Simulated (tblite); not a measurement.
# C2HF3OS: the cost of one run

Programs: tblite 0.8.0 and PySCF 2.14.0. All values are calculated, for the isolated system unless a continuum is named. Atoms count from 0, parts from 1.

## Step 1: The system as given

8 atoms, charge 0, multiplicity 1; geometry: rigid parts in contact. Parts: 1 = atoms 0–5, `FC(F)(F)S`, charge 0; 2 = atoms 6–7, `[C-]#[O+]`, charge 0.

## Step 2: Bringing the parts together with GFN1-xTB

Job settings and geometry (Å):

```
{"job": {"kind": "dock", "xc": "GFN1-xTB", "basis": "xTB"}, "charge": 0, "multiplicity": 1, "parts": [{"atoms": "0-5", "charge": 0, "multiplicity": 1}, {"atoms": "6-7", "charge": 0, "multiplicity": 1}]}
F     -0.717072     1.214342     0.287353
C     -0.421760    -0.041439    -0.063582
F     -1.286990    -0.420826    -0.992359
F     -0.622034    -0.796444     1.021426
S      1.244172    -0.191176    -0.687691
H      1.803683     0.235543     0.434853
C      1.957578     1.889524     2.254255
O      1.980745     2.125218     3.353517
```

With the program's defaults for keys left out, this is: GFN1-xTB search for minima from random contacts, gas phase.

On the command line:

```sh
$ OMP_NUM_THREADS=1 python cluster_run.py task.json out
```

One launch serves the whole session: the jobs run in the order shown.

**Question.** How long does this first job take on 1 thread of AMD EPYC 9R45, shared host?

About 7.9 s.
